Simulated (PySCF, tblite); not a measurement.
# C₄H₁₁BrOSi: geometry, infrared bands and NMR shifts

Wanted: the infrared bands and NMR shifts of C₄H₁₁BrOSi (`CC(C)(CBr)[SiH2]O`), by calculation.

Programs: tblite 0.8.0 and PySCF 2.14.0, with density-fitted response routines of our own. Each step states its level of theory. These are calculated values for one molecule in the gas phase, unless marked as measured. Atoms are numbered from 0 throughout.

## 1. The molecule as given

18 atoms, charge 0, multiplicity 1; geometry from: force field or distance geometry start.

Bonds of the start (Å): C0–C1 1.52, C1–C2 1.54, C1–C3 1.49, C3–Br4 1.92, C1–Si5 1.84, Si5–O6 1.71, C0–H7 1.10, C0–H8 1.13, C0–H9 1.12, C2–H10 1.12, C2–H11 1.13, C2–H12 1.09, C3–H13 1.09, C3–H14 1.13, Si5–H15 1.50, Si5–H16 1.47, O6–H17 0.97.

## 2. Relaxing the molecule with GFN2-xTB

What the job is given:

```
{"job": {"kind": "relax", "xc": "GFN2-xTB", "basis": "xTB"}, "charge": 0, "multiplicity": 1}
C     -0.625600    -0.892500    -1.244700
C     -0.229800    -0.053000    -0.046400
C     -1.075100    -0.529000     1.147800
C     -0.599100     1.367600    -0.325000
Br    -0.167500     2.585300     1.096700
Si     1.543600    -0.358900     0.339000
O      2.466200     1.064800     0.568700
H     -0.124800    -0.477100    -2.136300
H     -0.197200    -1.925600    -1.089100
H     -1.736700    -0.960900    -1.352200
H     -1.607900     0.358400     1.586400
H     -1.907500    -1.135500     0.683400
H     -0.503200    -1.105200     1.872100
H     -0.253500     1.724700    -1.295000
H     -1.730900     1.364200    -0.364600
H      1.673800    -1.220000     1.560700
H      2.162900    -1.123400    -0.751200
H      2.903600     1.322400    -0.261900
```

The run is started by

```console
> OMP_NUM_THREADS=1 python probes_run.py task.json out
```

One launch serves the whole session: the jobs run in the order shown.

What it wrote:

```text
step      E/eV     max force
  0    -655.05902    3.342
  1    -655.40171    1.122
  2    -655.50168    0.728
  3    -655.54354    0.597
  4    -655.60060    0.480
  5    -655.62265    0.392
  6    -655.64988    0.330
  7    -655.66513    0.302
  8    -655.67740    0.330
  9    -655.68706    0.264
 10    -655.69674    0.208
 11    -655.70418    0.180
 12    -655.71006    0.177
 13    -655.71557    0.179
 14    -655.72157    0.172
 15    -655.72765    0.204
 16    -655.73269    0.181
 17    -655.73671    0.140
 18    -655.74061    0.172
 19    -655.74496    0.194
 20    -655.74975    0.195
 21    -655.75478    0.178
 22    -655.75968    0.224
 23    -655.76404    0.199
 24    -655.76748    0.143
 25    -655.77046    0.150
 26    -655.77395    0.184
 27    -655.77981    0.267
 28    -655.79292    0.313
 29    -655.80216    0.232
 30    -655.80722    0.429
 31    -655.81713    0.264
 32    -655.82416    0.215
 33    -655.84002    0.381
 34    -655.84561    0.233
 35    -655.85327    0.326
 36    -655.85910    0.273
 37    -655.86438    0.279
 38    -655.87193    0.187
 39    -655.87641    0.151
 40    -655.88265    0.184
 41    -655.88717    0.243
 42    -655.89214    0.224
 43    -655.89707    0.154
 44    -655.90219    0.146
 45    -655.90537    0.163
 46    -655.91080    0.171
 47    -655.91319    0.286
 48    -655.91815    0.165
 49    -655.92092    0.163
 50    -655.92741    0.179
 51    -655.93170    0.200
 52    -655.93734    0.279
 53    -655.94065    0.153
 54    -655.94303    0.321
 55    -655.94682    0.191
 56    -655.95365    0.171
 57    -655.96322    0.545
 58    -655.97032    0.217
 59    -655.97617    0.323
 60    -655.98539    0.245
 61    -655.99418    0.225
 62    -656.00856    0.268
 63    -656.00789    0.751
 64    -656.01747    0.163
 65    -656.01984    0.130
 66    -656.02356    0.160
 67    -656.02534    0.182
 68    -656.02845    0.208
 69    -656.03033    0.170
 70    -656.03210    0.111
 71    -656.03333    0.085
 72    -656.03446    0.063
 73    -656.03540    0.071
 74    -656.03626    0.052
 75    -656.03686    0.048
 76    -656.03718    0.034
 77    -656.03737    0.032
 78    -656.03755    0.035
 79    -656.03775    0.027
 80    -656.03794    0.034
 81    -656.03805    0.031
 82    -656.03818    0.031
 83    -656.03839    0.032
 84    -656.03868    0.035
 85    -656.03895    0.032
 86    -656.03913    0.029
 87    -656.03925    0.028
 88    -656.03937    0.027
 89    -656.03948    0.028
 90    -656.03957    0.023
 91    -656.03964    0.017
 92    -656.03972    0.022
 93    -656.03982    0.026
 94    -656.03998    0.034
 95    -656.04020    0.042
 96    -656.04046    0.039
 97    -656.04071    0.030
 98    -656.04093    0.034
 99    -656.04117    0.040
100    -656.04152    0.043
101    -656.04197    0.043
102    -656.04237    0.045
103    -656.04260    0.052
104    -656.04275    0.053
105    -656.04295    0.050
106    -656.04335    0.057
107    -656.04413    0.091
108    -656.04532    0.119
109    -656.04666    0.120
110    -656.04832    0.099
111    -656.05017    0.101
112    -656.05190    0.122
113    -656.03854    0.467
114    -656.05451    0.094
115    -656.05583    0.077
116    -656.05762    0.224
117    -656.05899    0.061
118    -656.05943    0.081
119    -656.06034    0.051
120    -656.06063    0.068
121    -656.06085    0.028
122    -656.06100    0.033
123    -656.06116    0.033
124    -656.06137    0.031
125    -656.06163    0.039
126    -656.06180    0.027
127    -656.06189    0.017
128    -656.06194    0.016
129    -656.06202    0.018
130    -656.06212    0.021
131    -656.06221    0.025
132    -656.06230    0.026
133    -656.06237    0.020
134    -656.06245    0.017
135    -656.06254    0.019
136    -656.06261    0.018
137    -656.06266    0.019
138    -656.06270    0.014
139    -656.06275    0.015
140    -656.06280    0.012
141    -656.06283    0.011
142    -656.06286    0.011
143    -656.06288    0.011
144    -656.06291    0.011
145    -656.06295    0.011
146    -656.06298    0.011
147    -656.06301    0.009
```

Along the way: (not every step is listed)

```csv
step,energy from step 0 (eV),largest force (eV/Å)
0,0.0000,3.3420
1,-0.3427,1.1216
2,-0.4427,0.7281
3,-0.4845,0.5971
4,-0.5416,0.4798
5,-0.5636,0.3918
6,-0.5909,0.3296
7,-0.6061,0.3020
8,-0.6184,0.3300
21,-0.6958,0.1779
34,-0.7866,0.2328
47,-0.8542,0.2860
60,-0.9264,0.2455
73,-0.9764,0.0711
86,-0.9801,0.0287
99,-0.9821,0.0404
112,-0.9929,0.1225
125,-1.0026,0.0389
138,-1.0037,0.0140
142,-1.0038,0.0112
143,-1.0039,0.0112
144,-1.0039,0.0112
145,-1.0039,0.0106
146,-1.0040,0.0106
147,-1.0040,0.0095
```

Distances of close pairs at the start and the end, largest changes first:

```csv
bond,before (Å),after (Å),change (Å)
C1–Si5,1.840,1.930,+0.090
Si5–O6,1.712,1.623,-0.089
C0–H8,1.129,1.087,-0.042
C3–H14,1.132,1.092,-0.041
Si5–H15,1.500,1.461,-0.039
C2–H11,1.130,1.091,-0.039
C2–H10,1.124,1.089,-0.035
C3–Br4,1.921,1.953,+0.032
```

The end geometry stands in the next job.

## 3. Infrared spectrum with GFN2-xTB

What the job is given:

```
{"job": {"kind": "ir", "xc": "GFN2-xTB", "basis": "xTB"}, "charge": 0, "multiplicity": 1}
C     -0.577942    -0.884879    -1.315307
C     -0.258830    -0.132383    -0.019998
C     -1.138649    -0.676833     1.103172
C     -0.611876     1.323955    -0.281424
Br    -0.081234     2.505919     1.179498
Si     1.611022    -0.319841     0.420406
O      2.508068     0.773082    -0.376286
H      0.066947    -0.553480    -2.127366
H     -0.426762    -1.952203    -1.174434
H     -1.614753    -0.724824    -1.614877
H     -0.990550    -0.113627     2.023014
H     -2.194436    -0.621139     0.833280
H     -0.892512    -1.717130     1.303776
H     -0.097063     1.702861    -1.164273
H     -1.687240     1.468094    -0.403410
H      1.763994    -0.197343     1.868228
H      2.102803    -1.569408    -0.137494
H      2.510254     1.695498    -0.128162
```

What it wrote:

```text
mode    cm-1     km/mol
  1      61.4      3.01
  2      88.6      1.97
  3     126.9      2.19
  4     165.6      6.34
  5     228.5      0.31
  6     253.2      0.83
  7     262.5      2.45
  8     276.9      2.03
  9     297.8     97.43
 10     315.3      4.59
 11     374.3     21.45
 12     414.2      0.25
 13     528.7    109.08
 14     578.2     11.33
 15     619.7      9.20
 16     664.8      3.98
 17     744.9     95.17
 18     773.2    240.79
 19     802.5    358.35
 20     864.6      2.37
 21     904.3    155.54
 22     928.2     18.40
 23     973.8      0.53
 24     982.5     19.98
 25    1027.2      2.29
 26    1114.5      1.95
 27    1172.6      4.24
 28    1215.5      0.75
 29    1251.7      1.35
 30    1265.9     53.34
 31    1414.8      4.60
 32    1429.4      9.26
 33    1451.4      1.48
 34    1499.1      0.99
 35    1504.1      2.75
 36    1511.0      4.05
 37    1514.1      3.89
 38    2286.1    283.31
 39    2352.7    295.25
 40    2961.2     13.37
 41    2986.0      2.66
 42    2989.2     11.29
 43    2990.9     84.18
 44    3019.3     32.17
 45    3021.7     39.02
 46    3034.4     13.07
 47    3039.1     40.88
 48    3634.8     12.21
```

The strongest bands and the atoms that carry them (share of the mass-weighted mode):

```csv
cm⁻¹,km/mol,atoms
298,97.4,H17 84 %
529,109.1,"H16 37 %, H15 27 %, Si5 17 %"
745,95.2,"H15 57 %, H16 32 %"
773,240.8,"H15 50 %, H16 41 %"
802,358.4,"H17 74 %, O6 13 %"
904,155.5,"O6 53 %, Si5 37 %"
2286,283.3,H15 96 %
2353,295.2,H16 96 %
```

## 4. Shielding tensors: PBE0/pcSseg-1

The job, as its differences from that of step 3:

```diff
@@ -1,2 +1,2 @@
-{"job": {"kind": "ir", "xc": "GFN2-xTB", "basis": "xTB"}, "charge": 0, "multiplicity": 1}
+{"job": {"kind": "nmr", "xc": "PBE0", "basis": "pcSseg-1"}, "charge": 0, "multiplicity": 1}
 C     -0.577942    -0.884879    -1.315307
```

Method: GIAO PBE0/pcSseg-1 NMR shielding, non-relativistic, gas phase.

What it wrote:

```text
coarse grid: 66840 points
cycle   1  E = -3096.8377825471  dE = -5.881e-01  |g| = 1.012e+00  |ddm| = 3.770e+00
cycle   2  E = -3096.7148640840  dE =  1.229e-01  |g| = 1.165e+00  |ddm| = 1.596e+00
cycle   3  E = -3096.9455827668  dE = -2.307e-01  |g| = 2.413e-01  |ddm| = 1.236e+00
cycle   4  E = -3096.9549005718  dE = -9.318e-03  |g| = 5.391e-02  |ddm| = 1.970e-01
cycle   5  E = -3096.9554079860  dE = -5.074e-04  |g| = 1.684e-02  |ddm| = 5.916e-02
cycle   6  E = -3096.9554775460  dE = -6.956e-05  |g| = 3.286e-03  |ddm| = 1.990e-02
cycle   7  E = -3096.9554796018  dE = -2.056e-06  |g| = 1.436e-03  |ddm| = 4.336e-03
final grid: 140136 points
cycle   8  E = -3096.9555104022  dE =  4.821e-07  |g| = 2.059e-03  |ddm| = 3.987e-03
cycle   9  E = -3096.9555090113  dE =  1.391e-06  |g| = 3.109e-03  |ddm| = 4.854e-03
cycle  10  E = -3096.9555114564  dE = -2.445e-06  |g| = 1.798e-04  |ddm| = 3.046e-03
cycle  11  E = -3096.9555114642  dE = -7.813e-09  |g| = 1.135e-05  |ddm| = 1.755e-04
cycle  12  E = -3096.9555114642  dE = -2.547e-11  |g| = 6.557e-06  |ddm| = 1.858e-05
converged SCF energy = -3096.9555114642

GIAO shielding tensors (ppm)
atom      isotropic    diamagn.    paramagn.     s11        s22        s33       span
  0 C      159.928     247.523     -87.595    144.103    148.941    186.740     42.637
  1 C      157.958     250.487     -92.529    145.875    155.183    172.817     26.941
  2 C      163.237     247.678     -84.441    146.356    157.670    185.685     39.328
  3 C      129.326     247.545    -118.219     90.076    136.898    161.004     70.928
  4 Br    2394.578    3124.546    -729.968   1985.079   2237.228   2961.428    976.349
  5 Si     358.802     879.350    -520.549    323.360    355.107    397.937     74.577
  6 O      318.819     387.854     -69.035    298.602    320.784    337.070     38.467
  7 H       30.314      31.029      -0.715     25.579     28.390     36.973     11.394
  8 H       30.543      31.060      -0.517     26.350     27.394     37.886     11.536
  9 H       31.064      30.994       0.070     26.990     28.777     37.424     10.434
 10 H       29.844      30.903      -1.059     24.155     30.766     34.612     10.457
 11 H       31.187      31.072       0.115     27.835     28.013     37.714      9.880
 12 H       30.957      30.994      -0.037     26.571     28.294     38.006     11.435
 13 H       27.921      31.734      -3.813     21.980     28.442     33.341     11.362
 14 H       28.487      31.160      -2.673     21.636     28.823     35.003     13.368
 15 H       26.599      29.803      -3.203     23.724     25.085     30.990      7.265
 16 H       27.236      29.966      -2.730     23.247     25.986     32.474      9.227
 17 H       29.935      31.584      -1.649     19.990     28.169     41.645     21.655
```

Wall time 47 s (1 thread of Arm Neoverse V2, shared host); peak memory 0.86 GiB.

The references, computed at this level on geometries of the same kind, shield at (ppm): 1H TMS 31.72, 13C TMS 186.9, 29Si TMS 349.2, 17O H2O 336.1, 79Br HBr 2622. Their shielding less the atom's gives the shift. The references are single molecules in the gas phase, so shifts against H2O, NH3, PH3, H3PO4 or CFCl3 are not on the usual liquid scales and can be off by tens of ppm. Atoms listed in one row are averaged.

```csv
atoms,environment,σ (ppm),δ (ppm),δ scaled to CDCl3
C3,sp3 CH2 bonded to Br,129.3,57.6,39.5
C1,fully substituted sp3 carbon bonded to Si,158.0,29.0,26.4
"C0, C2",methyl carbon,161.6,25.3,22.8
"H15, H16","hydrogen on a silicon bonded to C, O",26.92,4.80,–
"H13, H14",hydrogen on an sp3 CH2 bonded to Br,28.20,3.51,3.42
H17,hydrogen on an oxygen bonded to Si,29.93,1.78,–
"H7, H8, H9, H10, H11, H12",hydrogen on a methyl carbon,30.65,1.07,1.11
Br4,bromine bonded to C,2395,227,–
Si5,"silicon bonded to C, O, 2 H",358.8,-9.6,–
O6,"oxygen bonded to Si, H",318.8,17.3,–
```

The scaled column applies a straight-line fit of computed shieldings to shifts measured in CDCl3, with any fitted terms for Cl, Br or S neighbours (root-mean-square error 0.16 ppm for H, 1.9 ppm for C).

The run also stored atomic charges by several schemes (e):

```csv
atoms,Mulliken,IAO,Hirshfeld,ESP fit
"C0, C2",-0.17,-0.41,-0.12,-0.48
C1,-0.76,-0.24,-0.07,0.39
C3,-0.10,-0.28,-0.04,-0.83
Br4,-0.19,-0.08,-0.02,-0.06
Si5,0.90,0.99,0.37,0.60
O6,-0.56,-0.79,-0.31,-0.65
```

Mayer bond orders: C0–C1 1.02, C1–C2 1.01, C1–C3 0.98, C3–Br4 0.98, C1–Si5 0.77, Si5–O6 1.03.

## 5. What came out

| quantity | value |
| --- | --- |
| strongest single infrared mode (GFN2-xTB) | 802 cm⁻¹, 358 km/mol |
| zero-point energy (GFN2-xTB) | 88.5 kcal/mol |
| 13C shifts against TMS (PBE0/pcSseg-1, means over atoms taken as alike) | 57.6, 29.0, 25.3 ppm |
| 1H shifts against TMS (PBE0/pcSseg-1, means over atoms taken as alike) | 4.80, 3.51, 1.78, 1.07 ppm |
| 79Br shifts against HBr (PBE0/pcSseg-1) | 227 ppm |
| 29Si shifts against TMS (PBE0/pcSseg-1) | -9.6 ppm |
| 17O shifts against H2O (PBE0/pcSseg-1) | 17.3 ppm |

Over 147 steps the energy fell by 1.004 eV; of the close pairs, C1–Si5 changed most, 1.840 to 1.930 Å. All 48 modes are real, so the xTB geometry is a minimum. The strongest single mode, at 802 cm⁻¹, moves mainly H17. GFN2-xTB is a fitted tight-binding method: band positions and strengths are rough. Its intensities can rank the bands wrongly. C3 stands next to heavy halogen, whose spin-orbit shielding this run leaves out, so the computed shift lies too far downfield, most of all for carbon beside Br or I. At PBE0/pcSseg-1: The widest tensor belongs to Br4: span 976 ppm, with a paramagnetic part of -730 ppm. Spin-orbit coupling is left out, which matters for shieldings and couplings at and beside the heavy atoms.
